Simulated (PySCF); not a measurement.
# CH₈B₃NO: core binding energies at several levels of theory, part 2 of 4

PySCF 2.14.0. Atoms count from 0. Earlier steps stand in the parts before.

## 4. Core holes by ΔSCF: PBE0, X2C

What the job is given:

```
{"job": {"kind": "xps", "xc": "PBE0"}, "charge": 0, "multiplicity": 1}
B     -2.047559     0.734848    -0.310953
N     -1.044210     0.354376     0.569888
C     -0.501732    -0.970152     0.774598
B      0.997964    -1.176829     0.327339
O      1.646933    -0.186894    -0.289735
B      2.059750     0.896454    -0.952656
H     -2.351256     1.903661    -0.379268
H     -2.589621    -0.113528    -0.984150
H     -0.585272     1.073142     1.119783
H     -0.610493    -1.297928     1.827053
H     -1.104356    -1.695827     0.198357
H      1.583675    -2.218244     0.523485
H      2.597814     1.782854    -0.328200
H      1.900692     0.942044    -2.150638
```

With the program's defaults for keys left out, this is: delta-SCF UKS PBE0, pcX-2 on the ionised atom, pcseg-1 elsewhere, spin-free X2C.

Log:

```text
ground state, core basis on atom 0 (B), 155 functions
  cycle   1  E = -247.24141300  |g| = 5.49e-01
  cycle   2  E = -247.14760929  |g| = 9.04e-01
  cycle   3  E = -247.30361888  |g| = 8.89e-02
  cycle   4  E = -247.30533111  |g| = 2.45e-02
  cycle   5  E = -247.30548276  |g| = 7.57e-03
  cycle   6  E = -247.30549410  |g| = 3.05e-03
  cycle   7  E = -247.30549552  |g| = 3.11e-04
  E(ground) = -247.30529392 Eh
hole in B 1s of atom 0
  cycle   1  E = -239.72930833  |g| = 1.17e+00
  cycle   2  E = -238.06067375  |g| = 1.62e+00
  cycle   3  E = -239.96317948  |g| = 5.31e-01
  cycle   4  E = -240.10637284  |g| = 2.54e-01
  cycle   5  E = -240.13388376  |g| = 1.45e-01
  cycle   6  E = -240.14298043  |g| = 3.01e-02
  cycle   7  E = -240.14339556  |g| = 2.12e-02
  cycle   8  E = -240.14365801  |g| = 7.01e-03
  cycle   9  E = -240.14380048  |g| = 4.72e-03
  cycle  10  E = -240.14396100  |g| = 2.56e-03
  cycle  11  E = -240.14399542  |g| = 8.20e-04
  cycle  12  E = -240.14399609  |g| = 2.32e-04
  E(ion) = -240.14380677 Eh   <S^2> = 0.8328   hole on atom = 1.000   binding energy = 194.874 eV
ground state, core basis on atom 1 (N), 155 functions
  cycle   1  E = -247.32168651  |g| = 7.34e-02
  cycle   2  E = -247.32161052  |g| = 2.67e-02
  cycle   3  E = -247.32155513  |g| = 3.15e-02
  cycle   4  E = -247.32175968  |g| = 1.33e-03
  cycle   5  E = -247.32176072  |g| = 1.20e-04
  E(ground) = -247.32166478 Eh
hole in N 1s of atom 1
  cycle   1  E = -231.74546737  |g| = 1.88e+00
  cycle   2  E = -231.35335340  |g| = 1.92e+00
  cycle   3  E = -232.42018798  |g| = 2.78e-01
  cycle   4  E = -232.44571790  |g| = 4.86e-02
  cycle   5  E = -232.44660946  |g| = 1.40e-02
  cycle   6  E = -232.44669318  |g| = 5.89e-03
  cycle   7  E = -232.44670607  |g| = 2.52e-03
  cycle   8  E = -232.44670947  |g| = 6.83e-04
  cycle   9  E = -232.44671013  |g| = 1.91e-04
  E(ion) = -232.44658006 Eh   <S^2> = 0.7613   hole on atom = 1.000   binding energy = 404.772 eV
ground state, core basis on atom 2 (C), 155 functions
  cycle   1  E = -247.31069188  |g| = 6.16e-02
  cycle   2  E = -247.31056395  |g| = 3.43e-02
  cycle   3  E = -247.31065866  |g| = 2.68e-02
  cycle   4  E = -247.31080807  |g| = 3.02e-03
  cycle   5  E = -247.31081039  |g| = 1.52e-04
  E(ground) = -247.31077022 Eh
hole in C 1s of atom 2
  cycle   1  E = -236.06494571  |g| = 1.52e+00
  cycle   2  E = -235.55746168  |g| = 1.71e+00
  cycle   3  E = -236.58342481  |g| = 2.97e-01
  cycle   4  E = -236.61166474  |g| = 1.60e-01
  cycle   5  E = -236.62119869  |g| = 4.28e-02
  cycle   6  E = -236.62187853  |g| = 9.20e-03
  cycle   7  E = -236.62192086  |g| = 3.43e-03
  cycle   8  E = -236.62192674  |g| = 1.47e-03
  cycle   9  E = -236.62192828  |g| = 4.97e-04
  E(ion) = -236.62187539 Eh   <S^2> = 0.7627   hole on atom = 1.000   binding energy = 290.860 eV
ground state, core basis on atom 3 (B), 155 functions
  cycle   1  E = -247.30675463  |g| = 4.68e-02
  cycle   2  E = -247.30675704  |g| = 1.59e-02
  cycle   3  E = -247.30676688  |g| = 1.44e-02
  cycle   4  E = -247.30681318  |g| = 2.94e-03
  cycle   5  E = -247.30681458  |g| = 2.51e-04
  E(ground) = -247.30681375 Eh
hole in B 1s of atom 3
  cycle   1  E = -239.66964562  |g| = 1.17e+00
  cycle   2  E = -237.74260900  |g| = 1.78e+00
  cycle   3  E = -239.88102609  |g| = 5.49e-01
  cycle   4  E = -240.05396825  |g| = 2.35e-01
  cycle   5  E = -240.07154875  |g| = 1.50e-01
  cycle   6  E = -240.08000348  |g| = 3.86e-02
  cycle   7  E = -240.08073512  |g| = 1.37e-02
  cycle   8  E = -240.08084646  |g| = 5.06e-03
  cycle   9  E = -240.08088153  |g| = 3.15e-03
  cycle  10  E = -240.08090649  |g| = 1.77e-03
  cycle  11  E = -240.08091897  |g| = 4.88e-04
  E(ion) = -240.08097602 Eh   <S^2> = 0.7911   hole on atom = 1.000   binding energy = 196.625 eV
ground state, core basis on atom 4 (O), 155 functions
  cycle   1  E = -247.33955532  |g| = 9.19e-02
  cycle   2  E = -247.33929976  |g| = 4.95e-02
  cycle   3  E = -247.33932886  |g| = 4.86e-02
  cycle   4  E = -247.33972219  |g| = 1.13e-03
  cycle   5  E = -247.33972275  |g| = 1.74e-04
  E(ground) = -247.33981181 Eh
hole in O 1s of atom 4
  cycle   1  E = -226.71744167  |g| = 2.24e+00
  cycle   2  E = -226.57083819  |g| = 2.00e+00
  cycle   3  E = -227.52272401  |g| = 2.60e-01
  cycle   4  E = -227.53984089  |g| = 7.62e-02
  cycle   5  E = -227.54230730  |g| = 2.75e-02
  cycle   6  E = -227.54261709  |g| = 7.58e-03
  cycle   7  E = -227.54264172  |g| = 1.76e-03
  cycle   8  E = -227.54264284  |g| = 5.18e-04
  cycle   9  E = -227.54264281  |g| = 1.73e-04
  E(ion) = -227.54274259 Eh   <S^2> = 0.7576   hole on atom = 1.000   binding energy = 538.706 eV
ground state, core basis on atom 5 (B), 155 functions
  cycle   1  E = -247.30566491  |g| = 8.48e-02
  cycle   2  E = -247.30399405  |g| = 1.20e-01
  cycle   3  E = -247.30656403  |g| = 1.19e-02
  cycle   4  E = -247.30659043  |g| = 1.82e-03
  cycle   5  E = -247.30659178  |g| = 3.18e-04
  E(ground) = -247.30650231 Eh
hole in B 1s of atom 5
  cycle   1  E = -239.66771018  |g| = 1.16e+00
  cycle   2  E = -238.26664186  |g| = 1.67e+00
  cycle   3  E = -239.82961033  |g| = 6.69e-01
  cycle   4  E = -240.04099710  |g| = 2.35e-01
  cycle   5  E = -240.06910027  |g| = 1.34e-01
  cycle   6  E = -240.07575919  |g| = 5.12e-02
  cycle   7  E = -240.07701730  |g| = 2.30e-02
  cycle   8  E = -240.07742361  |g| = 1.25e-02
  cycle   9  E = -240.07774089  |g| = 7.01e-03
  cycle  10  E = -240.07798550  |g| = 4.11e-03
  cycle  11  E = -240.07803616  |g| = 1.52e-03
  cycle  12  E = -240.07803855  |g| = 3.01e-04
  E(ion) = -240.07799319 Eh   <S^2> = 0.9228   hole on atom = 1.000   binding energy = 196.698 eV
```

Wall time 44 s (1 thread of Arm Neoverse V1, shared host); peak memory 0.69 GiB.

The holes in one table. −ε is the ground-state orbital energy:

```csv
hole,stands for,environment,ΔSCF (eV),−ε (eV),⟨S²⟩
B1s on B0,B0,"boron bonded to N, 2 H",194.87,184.1,0.833
N1s on N1,N1,"nitrogen bonded to C, B, H",404.77,392.0,0.761
C1s on C2,C2,sp3 CH2 bonded to B and N,290.86,279.0,0.763
B1s on B3,B3,"boron bonded to C, O, H",196.63,185.7,0.791
O1s on O4,O4,oxygen bonded to 2 B,538.71,524.3,0.758
B1s on B5,B5,"boron bonded to O, 2 H",196.70 (doubtful),185.8,0.923
```

Doubtful: the ion did not converge, its hole moved, or its ⟨S²⟩ is well above 0.75. Rows just under that mark are hardly safer.

## 5. X-ray photoelectron lines: PBE, X2C

Same as in step 4 but for these lines:

```diff
@@ -1,2 +1,2 @@
-{"job": {"kind": "xps", "xc": "PBE0"}, "charge": 0, "multiplicity": 1}
+{"job": {"kind": "xps", "xc": "PBE"}, "charge": 0, "multiplicity": 1}
 B     -2.047559     0.734848    -0.310953
```

With the program's defaults for keys left out, this is: delta-SCF UKS PBE, pcX-2 on the ionised atom, pcseg-1 elsewhere, spin-free X2C.

Log:

```text
ground state, core basis on atom 0 (B), 155 functions
  cycle   1  E = -247.17361469  |g| = 6.67e-01
  cycle   2  E = -246.77323482  |g| = 1.55e+00
  cycle   3  E = -247.26223440  |g| = 2.29e-01
  cycle   4  E = -247.27465359  |g| = 5.55e-02
  cycle   5  E = -247.27531625  |g| = 2.64e-02
  cycle   6  E = -247.27545739  |g| = 1.29e-02
  cycle   7  E = -247.27549713  |g| = 1.98e-03
  cycle   8  E = -247.27549719  |g| = 6.24e-04
  cycle   9  E = -247.27549854  |g| = 1.40e-04
  E(ground) = -247.27520310 Eh
hole in B 1s of atom 0
  cycle   1  E = -239.71050450  |g| = 1.17e+00
  cycle   2  E = -237.61907952  |g| = 1.89e+00
  cycle   3  E = -239.86040418  |g| = 6.45e-01
  cycle   4  E = -240.04016065  |g| = 4.25e-01
  cycle   5  E = -240.09687461  |g| = 2.60e-01
  cycle   6  E = -240.12841070  |g| = 6.57e-02
  cycle   7  E = -240.13003201  |g| = 3.53e-02
  cycle   8  E = -240.13053735  |g| = 6.02e-03
  cycle   9  E = -240.13057703  |g| = 3.03e-03
  cycle  10  E = -240.13059107  |g| = 1.61e-03
  cycle  11  E = -240.13059731  |g| = 6.42e-04
  cycle  12  E = -240.13059841  |g| = 3.80e-04
  E(ion) = -240.13033007 Eh   <S^2> = 0.8020   hole on atom = 1.000   binding energy = 194.422 eV
ground state, core basis on atom 1 (N), 155 functions
  cycle   1  E = -247.29075458  |g| = 9.23e-02
  cycle   2  E = -247.29038451  |g| = 4.84e-02
  cycle   3  E = -247.28993094  |g| = 6.70e-02
  cycle   4  E = -247.29087753  |g| = 6.52e-03
  cycle   5  E = -247.29089172  |g| = 4.86e-04
  E(ground) = -247.29074410 Eh
hole in N 1s of atom 1
  cycle   1  E = -231.72298903  |g| = 1.89e+00
  cycle   2  E = -229.22228231  |g| = 2.80e+00
  cycle   3  E = -232.28612037  |g| = 4.95e-01
  cycle   4  E = -232.35250036  |g| = 4.05e-01
  cycle   5  E = -232.40797277  |g| = 2.06e-01
  cycle   6  E = -232.42373895  |g| = 4.44e-02
  cycle   7  E = -232.42457762  |g| = 1.24e-02
  cycle   8  E = -232.42465727  |g| = 2.20e-03
  cycle   9  E = -232.42466075  |g| = 6.80e-04
  cycle  10  E = -232.42466074  |g| = 1.61e-04
  E(ion) = -232.42447798 Eh   <S^2> = 0.7592   hole on atom = 1.000   binding energy = 404.532 eV
ground state, core basis on atom 2 (C), 155 functions
  cycle   1  E = -247.28014668  |g| = 7.57e-02
  cycle   2  E = -247.27968716  |g| = 5.29e-02
  cycle   3  E = -247.27964900  |g| = 5.39e-02
  cycle   4  E = -247.28027347  |g| = 8.90e-03
  cycle   5  E = -247.28029312  |g| = 5.45e-04
  cycle   6  E = -247.28029340  |g| = 1.68e-04
  E(ground) = -247.28020812 Eh
hole in C 1s of atom 2
  cycle   1  E = -236.04415582  |g| = 1.53e+00
  cycle   2  E = -234.23518975  |g| = 2.45e+00
  cycle   3  E = -236.43596283  |g| = 5.70e-01
  cycle   4  E = -236.49253066  |g| = 5.10e-01
  cycle   5  E = -236.59796677  |g| = 1.19e-01
  cycle   6  E = -236.60253267  |g| = 7.12e-02
  cycle   7  E = -236.60441395  |g| = 1.61e-02
  cycle   8  E = -236.60453038  |g| = 3.63e-03
  cycle   9  E = -236.60453660  |g| = 1.01e-03
  cycle  10  E = -236.60453751  |g| = 2.66e-04
  E(ion) = -236.60443313 Eh   <S^2> = 0.7606   hole on atom = 1.000   binding energy = 290.503 eV
ground state, core basis on atom 3 (B), 155 functions
  cycle   1  E = -247.27622752  |g| = 5.74e-02
  cycle   2  E = -247.27616989  |g| = 2.32e-02
  cycle   3  E = -247.27609956  |g| = 3.00e-02
  cycle   4  E = -247.27627974  |g| = 7.70e-03
  cycle   5  E = -247.27629273  |g| = 6.31e-04
  cycle   6  E = -247.27629223  |g| = 2.49e-04
  E(ground) = -247.27624042 Eh
hole in B 1s of atom 3
  cycle   1  E = -239.64995514  |g| = 1.18e+00
  cycle   2  E = -237.10357728  |g| = 2.13e+00
  cycle   3  E = -239.83002374  |g| = 6.13e-01
  cycle   4  E = -239.99868024  |g| = 4.18e-01
  cycle   5  E = -240.04696990  |g| = 2.35e-01
  cycle   6  E = -240.06708629  |g| = 7.43e-02
  cycle   7  E = -240.06987485  |g| = 3.40e-02
  cycle   8  E = -240.07045519  |g| = 7.79e-03
  cycle   9  E = -240.07048404  |g| = 3.17e-03
  cycle  10  E = -240.07049153  |g| = 1.12e-03
  cycle  11  E = -240.07049418  |g| = 4.50e-04
  E(ion) = -240.07052025 Eh   <S^2> = 0.7922   hole on atom = 1.000   binding energy = 196.078 eV
ground state, core basis on atom 4 (O), 155 functions
  cycle   1  E = -247.30774703  |g| = 1.16e-01
  cycle   2  E = -247.30635038  |g| = 9.71e-02
  cycle   3  E = -247.30647709  |g| = 9.50e-02
  cycle   4  E = -247.30804550  |g| = 4.29e-03
  cycle   5  E = -247.30805038  |g| = 9.57e-04
  cycle   6  E = -247.30805216  |g| = 3.26e-04
  E(ground) = -247.30813006 Eh
hole in O 1s of atom 4
  cycle   1  E = -226.68850437  |g| = 2.26e+00
  cycle   2  E = -223.96603224  |g| = 2.75e+00
  cycle   3  E = -224.77990110  |g| = 1.30e+00
  cycle   4  E = -225.72127132  |g| = 1.25e+00
  cycle   5  E = -227.34021032  |g| = 5.85e-01
  cycle   6  E = -227.50467170  |g| = 1.28e-01
  cycle   7  E = -227.51261784  |g| = 8.23e-02
  cycle   8  E = -227.51562035  |g| = 3.81e-02
  cycle   9  E = -227.51651080  |g| = 2.15e-02
  cycle  10  E = -227.51682780  |g| = 3.29e-03
  cycle  11  E = -227.51683395  |g| = 1.04e-03
  cycle  12  E = -227.51683438  |g| = 2.63e-04
  E(ion) = -227.51692960 Eh   <S^2> = 0.7563   hole on atom = 1.000   binding energy = 538.546 eV
ground state, core basis on atom 5 (B), 155 functions
  cycle   1  E = -247.27482052  |g| = 1.01e-01
  cycle   2  E = -247.26904755  |g| = 1.95e-01
  cycle   3  E = -247.27599269  |g| = 2.28e-02
  cycle   4  E = -247.27608940  |g| = 5.45e-03
  cycle   5  E = -247.27609770  |g| = 1.09e-03
  cycle   6  E = -247.27609761  |g| = 2.63e-04
  E(ground) = -247.27595222 Eh
hole in B 1s of atom 5
  cycle   1  E = -239.64901019  |g| = 1.17e+00
  cycle   2  E = -236.28864272  |g| = 2.34e+00
  cycle   3  E = -239.72175430  |g| = 8.33e-01
  cycle   4  E = -239.94724046  |g| = 5.15e-01
  cycle   5  E = -239.84396097  |g| = 5.47e-01
  cycle   6  E = -240.06128410  |g| = 1.34e-01
  cycle   7  E = -240.06841316  |g| = 8.71e-02
  cycle   8  E = -240.06849905  |g| = 6.83e-02
  cycle   9  E = -240.07157261  |g| = 3.12e-02
  cycle  10  E = -240.07235948  |g| = 7.07e-03
  cycle  11  E = -240.07239704  |g| = 2.56e-03
  cycle  12  E = -240.07240104  |g| = 1.61e-03
  cycle  13  E = -240.07240300  |g| = 6.47e-04
  cycle  14  E = -240.07240301  |g| = 2.02e-04
  E(ion) = -240.07231664 Eh   <S^2> = 0.9315   hole on atom = 1.000   binding energy = 196.021 eV
```

Wall time 26 s (1 thread of Arm Neoverse V1, shared host); peak memory 0.6 GiB.

Binding energies by hole, beside the orbital energy of the ground state; the difference holds orbital relaxation and, for a density functional, its self-interaction error:

```csv
hole,stands for,environment,ΔSCF (eV),−ε (eV),⟨S²⟩
B1s on B0,B0,"boron bonded to N, 2 H",194.42,176.5,0.802
N1s on N1,N1,"nitrogen bonded to C, B, H",404.53,381.2,0.759
C1s on C2,C2,sp3 CH2 bonded to B and N,290.50,269.9,0.761
B1s on B3,B3,"boron bonded to C, O, H",196.08,178.2,0.792
O1s on O4,O4,oxygen bonded to 2 B,538.55,512.1,0.756
B1s on B5,B5,"boron bonded to O, 2 H",196.02 (doubtful),178.2,0.931
```

Doubtful: the ion did not converge, its hole moved, or its ⟨S²⟩ is well above 0.75.

[end of part 2 of 4]
